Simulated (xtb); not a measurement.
# C4H9FSe (SMILES CC(CF)C[SeH]): GFN1-xTB

Aim: the energy of C4H9FSe. 

Program for the calculation: xtb 6.7.1.

5 further runs of the same task are left out: 3 that didn't finish, 2 set aside as unsound or not needed.

### Step 1. The system as given

C4H9FSe has 15 atoms, charge 0, and is taken as a singlet. As SMILES, `CC(CF)C[SeH]`. The shape comes from GFN2-xTB, which is rough for such elements, and wasn't checked as a minimum. This is one conformer, not always the lowest.

Bond lengths: C1–C2 1.526 Å, C2–C3 1.530 Å, C3–F4 1.374 Å, C2–C5 1.524 Å, C5–Se6 1.982 Å, C1–H7 1.090 Å, C1–H8 1.088 Å, C1–H9 1.087 Å, C2–H10 1.097 Å, C3–H11 1.095 Å, C3–H12 1.095 Å, C5–H13 1.091 Å, C5–H14 1.091 Å, Se6–H15 1.444 Å. Some angles: C1–C2–C3 110.6°, C1–C2–C5 111.4°, C3–C2–C5 109.3°, C2–C3–F4 110.8°, C2–C5–Se6 111.2°, C1–C2–H10 109.4°, C3–C2–H10 106.9°, C5–C2–H10 109.1°, C2–C1–H7 110.1°, C2–C1–H8 110.1°.

### Step 2. The energy at GFN1-xTB

Contents of detailed.inp:

```
$scc
   maxiterations=40
$end
```

Contents of coord:

```
$coord
     -0.442781728261     -2.780580814297      0.741698606654  c
      0.845633543509     -0.236140176533      0.319307023278  c
      2.328312660890     -0.248234423731     -2.162791549634  c
      0.729982304682     -0.531844520515     -4.188181112747  f
     -1.065559869893      1.916768105469      0.275597658015  c
     -2.711038892911      2.338328209351      3.613269733852  se
     -1.537348894167     -2.739687140960      2.485632360765  h
     -1.712677684010     -3.198777205677     -0.819045096935  h
      0.950532240687     -4.283555590257      0.884920949640  h
      2.215023579719      0.102819998441      1.837324019190  h
      3.655505112737     -1.833298902544     -2.228138279024  h
      3.340034233492      1.533191496693     -2.456001455131  h
     -2.544724096682      1.552069860678     -1.113180968233  h
     -0.139499582520      3.709626868947     -0.150119843340  h
     -3.911374030012      4.699333132197      2.959707953650  h
$end
```

Command:

```sh
$ xtb coord --scc -I detailed.inp -c 0 --gfn 1 --parallel 1 > run.log
```

Standard output:

```text
* xtb version 6.7.1
[...]
          :  # basis functions                  48          :
[...]
          :  # electrons                        38          :
[...]
          :  Hamiltonian                  GFN1-xTB          :
[...]
          :  net charge                          0          :
          :  unpaired electrons                  0          :
[...]
   *** convergence criteria satisfied after 10 iterations ***
[...]
         ::                     SUMMARY                     ::
         :::::::::::::::::::::::::::::::::::::::::::::::::::::
         :: total energy             -21.806537357769 Eh    ::
         :: gradient norm              0.016558786515 Eh/a0 ::
         :: HOMO-LUMO gap              4.870948537682 eV    ::
         ::.................................................::
         :: SCC energy               -21.986991411753 Eh    ::
         :: -> electrostatic           0.021307915056 Eh    ::
         :: repulsion energy           0.186354781476 Eh    ::
         :: dispersion energy         -0.005900727493 Eh    ::
         :: halogen bond corr.         0.000000000000 Eh    ::
         :: add. restraining           0.000000000000 Eh    ::
         :: total charge              -0.000000000000 e     ::
         :::::::::::::::::::::::::::::::::::::::::::::::::::::
[...]
        19        2.0000           -0.3800281             -10.3411 (HOMO)
        20                         -0.2010240              -5.4701 (LUMO)
[...]
     #   Z sym  total        # sym  WBO       # sym  WBO       # sym  WBO
 ---------------------------------------------------------------------------
     1   6 c    3.996 --     2 c    1.009     9 h    0.986     7 h    0.986
                             8 h    0.986
     2   6 c    3.994 --     5 c    1.016     1 c    1.009     3 c    0.988
                            10 h    0.971
     3   6 c    3.876 --     2 c    0.988    12 h    0.975    11 h    0.974
                             4 f    0.904
     4   9 f    0.995 --     3 c    0.904
     5   6 c    3.990 --     2 c    1.016    14 h    0.995    13 h    0.994
                             6 se   0.957
     6  34 se   1.975 --    15 h    0.991     5 c    0.957
     7   1 h    1.010 --     1 c    0.986
     8   1 h    1.004 --     1 c    0.986
     9   1 h    1.004 --     1 c    0.986
[...]
          | TOTAL ENERGY              -21.806537357769 Eh   |
          | GRADIENT NORM               0.016558786515 Eh/α |
          | HOMO-LUMO GAP               4.870948537682 eV   |
           -------------------------------------------------
[...]
```

Standard error:

```text
normal termination of xtb
```

It took 0.067 s on 1 thread of Intel Xeon at 2.70GHz, shared host.

### Step 3. Results

At GFN1-xTB:

```
         quantity          value
     total energy   -21.80654 Eh
    dipole moment         1.91 D
      HOMO energy      -10.34 eV
      LUMO energy       -5.47 eV
    HOMO–LUMO gap        4.87 eV
dispersion energy  -15.49 kJ/mol
```
